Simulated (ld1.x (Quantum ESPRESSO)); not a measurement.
**How the scale of all radii shapes a PAW potential for Sn**

One potential is built and tested. Then the scale of all radii is changed, to learn what it costs or gains.

Program: ld1.x (Quantum ESPRESSO) 7.5. Reference atom: PBE, fully relativistic, spherical and spin-unpolarised. All values are calculated.

2 further runs of the same task are left out: 2 that didn't finish.

## (1) Settings

The settings as typed:

| Item | Value |
| --- | --- |
| element | tin (Sn, Z = 50) |
| type | PAW |
| frozen core | [Ar] 3d10 |
| valence charge | 22 |
| reference configuration | 4s2 4p6 4d10 5s1.75 5p2.25 |
| partial waves | 4s (bound): rcut 1.10, rcutus 1.25 bohr; 5s (bound): rcut 1.10, rcutus 1.25 bohr; 4p (bound): rcut 1.15, rcutus 1.25 bohr; 5p (bound): rcut 1.15, rcutus 1.25 bohr; 4d (bound): rcut 1.25, rcutus 1.60 bohr; 4d channel at 1.1 Ry: rcut 1.25, rcutus 1.60 bohr |
| local potential | all-electron potential smoothed inside 1.45 bohr (lloc = -1) |
| core correction | Bessel-smoothed model core inside 1.05 bohr |
| augmentation charge | GAUSS, radius 1.15 bohr |

The nodes and maxima of the atom's own shells, from an earlier all-electron run, set the scale for the radii.

All-electron outer shells of the reference configuration (PBE, scalar-relativistic, ld1.x):

```tsv
shell	level (eV)	outermost node (bohr)	outermost maximum (bohr)
3p	-699.21	0.14	0.30
3d	-473.82	–	0.25
4s	-134.33	0.40	0.74
4p	-90.10	0.41	0.79
4d	-26.22	0.39	0.88
5s	-10.77	0.98	2.01
5p	-3.86	1.09	2.55
```

## (2) The first potential

Sn.in reads:

```
 &input
   title='Sn', zed=50., rel=2, dft='PBE', iswitch=3,
   config='[Kr] 4d10 5s1.75 5p2.25', rel_dist='average',
   nld=5, rlderiv=1.75, eminld=-12.0, emaxld=5.0, deld=0.04
 /
 &inputp
   pseudotype=3, lpaw=.true., tm=.true., lloc=-1, rcloc=1.45,
   nlcc=.true., new_core_ps=.true., rcore=1.05,
   which_augfun='GAUSS', rmatch_augfun=1.15,
   file_pseudopw='Sn.UPF', file_wfcaegen='ae.wfc', file_wfcncgen='nc.wfc', file_beta='beta', file_chi='chi', file_wfcusgen='us.wfc'
 /
6
4S  1  0   2.00   0.00  1.10  1.25  0.0
5S  2  0   1.75   0.00  1.10  1.25  0.0
4P  2  1   6.00   0.00  1.15  1.25  0.0
5P  3  1   2.25   0.00  1.15  1.25  0.0
4D  3  2  10.00   0.00  1.25  1.60  0.0
4D  3  2   0.00   1.10  1.25  1.60  0.0
 &test
   configts(1)='4s2 4p6 4d10 5s1.75 5p2.25'
 /
```

Run with:

```
ld1.x < Sn.in > Sn.out
```

The output, Sn.out (without the banner and most projector matrices):

```text
     Program LD1 v.7.5
     --------------------------- All-electron run ----------------------------

     Sn
     dirac relativistic calculation

     atomic number is 50.00
     dft =PBE   lsd =0 sic =0 latt =0  beta=0.20 tr2=1.0E-14
     Exchange-correlation= PBE
                           (   1   4   3   4   0   0   0)
     mesh =1243 r(mesh) = 100.78374 a.u. xmin = -7.00 dx = 0.01250
     1 Ry =  13.60569312 eV, c = 137.03599908

     n l j   nl                  e(Ry)          e(Ha)          e(eV)
     Spin orbit split results
     1 0 0.5 1S 1( 2.00)     -2131.1342     -1065.5671    -28995.5576
     2 0 0.5 2S 1( 2.00)      -321.6518      -160.8259     -4376.2952
     2 1 0.5 2P 1( 2.00)      -300.4411      -150.2206     -4087.7097
     2 1 1.5 2P 1( 4.00)      -283.4896      -141.7448     -3857.0721
     3 0 0.5 3S 1( 2.00)       -62.0970       -31.0485      -844.8721
     3 1 0.5 3P 1( 2.00)       -53.4833       -26.7417      -727.6775
     3 1 1.5 3P 1( 4.00)       -50.3879       -25.1939      -685.5620
     4 0 0.5 4S 1( 2.00)        -9.8650        -4.9325      -134.2200
     4 1 0.5 4P 1( 2.00)        -7.0021        -3.5011       -95.2690
     4 1 1.5 4P 1( 4.00)        -6.4459        -3.2229       -87.7008
     3 2 1.5 3D 1( 4.00)       -35.1704       -17.5852      -478.5176
     3 2 2.5 3D 1( 6.00)       -34.5315       -17.2657      -469.8249
     4 2 1.5 4D 1( 4.00)        -1.9715        -0.9858       -26.8239
     4 2 2.5 4D 1( 6.00)        -1.8949        -0.9475       -25.7816
     5 0 0.5 5S 1( 1.75)        -0.7913        -0.3956       -10.7656
     5 1 0.5 5P 1( 0.75)        -0.3064        -0.1532        -4.1690
     5 1 1.5 5P 1( 1.50)        -0.2730        -0.1365        -3.7147
     Averaged results
     1 0     1S 1( 2.00)     -2131.1342     -1065.5671    -28995.5576
     2 0     2S 1( 2.00)      -321.6518      -160.8259     -4376.2952
     2 1     2P 1( 6.00)      -289.1401      -144.5700     -3933.9513
     3 0     3S 1( 2.00)       -62.0970       -31.0485      -844.8721
     3 1     3P 1( 6.00)       -51.4197       -25.7098      -699.6005
     4 0     4S 1( 2.00)        -9.8650        -4.9325      -134.2200
     4 1     4P 1( 6.00)        -6.6313        -3.3157       -90.2235
     3 2     3D 1(10.00)       -34.7871       -17.3935      -473.3020
     4 2     4D 1(10.00)        -1.9256        -0.9628       -26.1985
     5 0     5S 1( 1.75)        -0.7913        -0.3956       -10.7656
     5 1     5P 1( 2.25)        -0.2842        -0.1421        -3.8661

     final scf error:  6.3E-15 reached in  31 iterations

     Etot =  -12357.884067 Ry,   -6178.942034 Ha, -168137.578271 eV

     Ekin =   13012.873487 Ry,    6506.436743 Ha,  177049.163312 eV
     Encl =  -29997.172567 Ry,  -14998.586283 Ha, -408132.324500 eV
     Eh   =    4956.836983 Ry,    2478.418492 Ha,   67441.202856 eV
     Exc  =    -330.421971 Ry,    -165.210986 Ha,   -4495.619939 eV

     normalization and overlap integrals

     s(1S/1S) =  1.000000  <r> =   0.0291  <r2> =    0.0011  r(max) =   0.0188
     s(2S/2S) =  1.000000  <r> =   0.1251  <r2> =    0.0185  r(max) =   0.1068
     s(2P/2P) =  1.000000  <r> =   0.1058  <r2> =    0.0138  r(max) =   0.0821
     s(2P/2P) =  1.000000  <r> =   0.1112  <r2> =    0.0151  r(max) =   0.0863
     s(3S/3S) =  1.000000  <r> =   0.3391  <r2> =    0.1316  r(max) =   0.3090
     s(3P/3P) =  1.000000  <r> =   0.3299  <r2> =    0.1265  r(max) =   0.2939
     s(3P/3P) =  1.000000  <r> =   0.3411  <r2> =    0.1350  r(max) =   0.3051
     s(4S/4S) =  1.000000  <r> =   0.8186  <r2> =    0.7585  r(max) =   0.7505
     s(4P/4P) =  1.000000  <r> =   0.8657  <r2> =    0.8566  r(max) =   0.7695
     s(4P/4P) =  1.000000  <r> =   0.8954  <r2> =    0.9165  r(max) =   0.7989
     s(3D/3D) =  1.000000  <r> =   0.3125  <r2> =    0.1160  r(max) =   0.2498
     s(3D/3D) =  1.000000  <r> =   0.3161  <r2> =    0.1186  r(max) =   0.2530
     s(4D/4D) =  1.000000  <r> =   1.0897  <r2> =    1.4129  r(max) =   0.8829
     s(4D/4D) =  1.000000  <r> =   1.1044  <r2> =    1.4522  r(max) =   0.8940
     s(5S/5S) =  1.000000  <r> =   2.3884  <r2> =    6.5203  r(max) =   2.0147
     s(5P/5P) =  1.000000  <r> =   3.1161  <r2> =   11.3736  r(max) =   2.4608
     s(5P/5P) =  1.000000  <r> =   3.2703  <r2> =   12.5417  r(max) =   2.5869

     ------------------------ End of All-electron run ------------------------

     --------------------- Generating PAW atomic setup --------------------

      Generating local potential from pseudized AE potential:
      Matching radius rcloc =   1.4500

      Local pseudo, rcloc= 1.438 Estimated cut-off energy=    12.13 Ry

      Computing core charge for nlcc:

       r > 1.05 : true rho core
      Core charge pseudized with two Bessel functions
      Integrated core pseudo-charge :   0.56

     Fully relativistic calculation: |psi|^2

     Wfc 4S LC norm =  0.99944429 SC norm =  0.00055553 missing  0.00000018
     Speed at rcutus      1.172 a.u.,  v/c =  0.008555,  (v/c)^2 = -0.00007319

     Wfc 5S LC norm =  0.99992805 SC norm =  0.00006645 missing  0.00000550
     Speed at rcutus      0.816 a.u.,  v/c =  0.005952,  (v/c)^2 =  0.00003543

     Wfc 4P LC norm =  0.99950493 SC norm =  0.00049489 missing  0.00000019
     Speed at rcutus      0.581 a.u.,  v/c =  0.004242,  (v/c)^2 = -0.00001800

     Wfc 4P LC norm =  0.99953197 SC norm =  0.00046733 missing  0.00000070
     Speed at rcutus      0.268 a.u.,  v/c =  0.001957,  (v/c)^2 = -0.00000383

     Wfc 5P LC norm =  0.99995899 SC norm =  0.00003971 missing  0.00000130
     Speed at rcutus      0.400 a.u.,  v/c =  0.002917,  (v/c)^2 =  0.00000851

     Wfc 5P LC norm =  0.99996294 SC norm =  0.00002989 missing  0.00000717
     Speed at rcutus      0.294 a.u.,  v/c =  0.002142,  (v/c)^2 =  0.00000459

     Wfc 4D LC norm =  0.99967787 SC norm =  0.00032198 missing  0.00000015
     Speed at rcutus      0.687 a.u.,  v/c =  0.005011,  (v/c)^2 =  0.00002511

     Wfc 4D LC norm =  0.99968517 SC norm =  0.00031032 missing  0.00000451
     Speed at rcutus      0.718 a.u.,  v/c =  0.005236,  (v/c)^2 =  0.00002742
      Wfc-us  4S rcutus= 1.237  Estimated cut-off energy=    35.47 Ry
      Wfc-us  5S rcutus= 1.237  Estimated cut-off energy=    70.28 Ry
      Wfc-us  4P rcutus= 1.237  Estimated cut-off energy=    54.87 Ry
      Wfc-us  4P rcutus= 1.237  Estimated cut-off energy=    54.48 Ry
      Wfc-us  5P rcutus= 1.237  Estimated cut-off energy=    97.62 Ry
      Wfc-us  5P rcutus= 1.237  Estimated cut-off energy=    94.41 Ry
      Wfc-us  4D rcutus= 1.589  Estimated cut-off energy=    47.13 Ry
      Wfc-us  4D rcutus= 1.589  Estimated cut-off energy=    47.05 Ry
      Wfc-us  4D rcutus= 1.589  Estimated cut-off energy=    81.36 Ry
      Wfc-us  4D rcutus= 1.589  Estimated cut-off energy=    80.76 Ry

     Required augmentation: GAUSS   radius:    1.150000
     Message from routine us2paw:
     GAUSS augmentation functions are ususally harder than BESSEL; use BESSEL instead unless you have discontinuity in local potential

     Estimated PAW energy = -714.534264 Ryd

     The PAW screened D coefficients
    12.38066     5.03293     0.00000     0.00000     0.00000     0.00000
     0.00000     0.00000     0.00000     0.00000
     5.03293     1.87579     0.00000     0.00000     0.00000     0.00000
     0.00000     0.00000     0.00000     0.00000
     0.00000     0.00000    -0.74762     0.00000     0.24755     0.00000
     0.00000     0.00000     0.00000     0.00000
     0.00000     0.00000     0.00000     0.03828     0.00000     0.28296
     0.00000     0.00000     0.00000     0.00000
     0.00000     0.00000     0.24755     0.00000    -0.02714     0.00000
     0.00000     0.00000     0.00000     0.00000
     0.00000     0.00000     0.00000     0.28296     0.00000     0.03117
     0.00000     0.00000     0.00000     0.00000
     0.00000     0.00000     0.00000     0.00000     0.00000     0.00000
    -1.74844     0.00000    -0.76613     0.00000
     0.00000     0.00000     0.00000     0.00000     0.00000     0.00000
     0.00000    -1.65516     0.00000    -0.73601
     0.00000     0.00000     0.00000     0.00000     0.00000     0.00000
    -0.76613     0.00000    -2.27534     0.00000
     0.00000     0.00000     0.00000     0.00000     0.00000     0.00000
     0.00000    -0.73601     0.00000    -1.95721

     The PAW descreened D coefficients (US)
     0.02813    -0.14959     0.00000     0.00000     0.00000     0.00000
     0.00000     0.00000     0.00000     0.00000
    -0.14959    -0.35075     0.00000     0.00000     0.00000     0.00000
     0.00000     0.00000     0.00000     0.00000
     0.00000     0.00000    -1.87588     0.00000    -1.24763     0.00000
     0.00000     0.00000     0.00000     0.00000
     0.00000     0.00000     0.00000    -1.88803     0.00000    -0.94452
     0.00000     0.00000     0.00000     0.00000
     0.00000     0.00000    -1.24763     0.00000    -0.79942     0.00000
     0.00000     0.00000     0.00000     0.00000
     0.00000     0.00000     0.00000    -0.94452     0.00000    -0.49569
     0.00000     0.00000     0.00000     0.00000
     0.00000     0.00000     0.00000     0.00000     0.00000     0.00000
     5.42385     0.00000    -0.80354     0.00000
     0.00000     0.00000     0.00000     0.00000     0.00000     0.00000
     0.00000     5.19539     0.00000    -0.45980
     0.00000     0.00000     0.00000     0.00000     0.00000     0.00000
    -0.80354     0.00000    -7.44132     0.00000
     0.00000     0.00000     0.00000     0.00000     0.00000     0.00000
     0.00000    -0.45980     0.00000    -6.20274

     ------------------- End of pseudopotential generation -------------------

     [... the all-electron block is printed once more ...]


     Computing logarithmic derivative in   1.74499
     Computing logarithmic derivative in   1.74499
     Computing the partial wave expansion
     R is outside the sphere for l=    0 j= 0.50
     R is outside the sphere for l=    0 j= 0.50
     R is outside the sphere for l=    1 j= 0.50
     R is outside the sphere for l=    1 j= 0.50
     R is outside the sphere for l=    1 j= 1.50
     R is outside the sphere for l=    1 j= 1.50
     R is outside the sphere for l=    2 j= 1.50
     R is outside the sphere for l=    2 j= 1.50
     R is outside the sphere for l=    2 j= 2.50
     R is outside the sphere for l=    2 j= 2.50

     ---------------------- Testing the pseudopotential ----------------------

     Sn
     dirac relativistic calculation

     atomic number is 50.00   valence charge is 22.00
     dft = SLA  PW   PBX  PBC   lsd =0 sic =0 latt =0  beta=0.20 tr2=1.0E-14
     mesh =1243 r(mesh) = 100.78374 xmin = -7.00 dx = 0.01250

     n l  j  nl             e AE (Ry)       e PS (Ry)    De AE-PS (Ry)
     1 0 0.5 4S   1( 2.00)       -9.86499       -9.86502        0.00003
     2 1 0.5 4P   1( 2.00)       -7.00214       -7.00217        0.00003
     2 1 1.5 4P   1( 4.00)       -6.44589       -6.44592        0.00003
     3 2 1.5 4D   1( 4.00)       -1.97152       -1.97155        0.00003
     3 2 2.5 4D   1( 6.00)       -1.89491       -1.89495        0.00004
     2 0 0.5 5S   1( 1.75)       -0.79126       -0.79127        0.00001
     3 1 0.5 5P   1( 0.75)       -0.30641       -0.30640       -0.00002
     3 1 1.5 5P   1( 1.50)       -0.27303       -0.27303        0.00000

     eps = 8.7E-15  iter =  6

     Etot =  -12357.884067 Ry,   -6178.942034 Ha, -168137.578271 eV
     Etotps =  -714.534194 Ry,    -357.267097 Ha,   -9721.732963 eV

     Ekin =     564.988467 Ry,     282.494234 Ha,    7687.059703 eV
     Encl =   -1308.759694 Ry,    -654.379847 Ha,  -17806.582774 eV
     Ehrt =     359.659055 Ry,     179.829528 Ha,    4893.410733 eV
     Ecxc =    -330.422021 Ry,    -165.211011 Ha,   -4495.620626 eV
     (Ecc =      -0.665372 Ry,      -0.332686 Ha,      -9.052847 eV)

     ---------------------- End of pseudopotential test ----------------------
```

Run time: 3.5 s. Hardware: 1 thread, shared host. This counts the later configuration tests of the new file too.

(Part 1 of 3 ends here.)
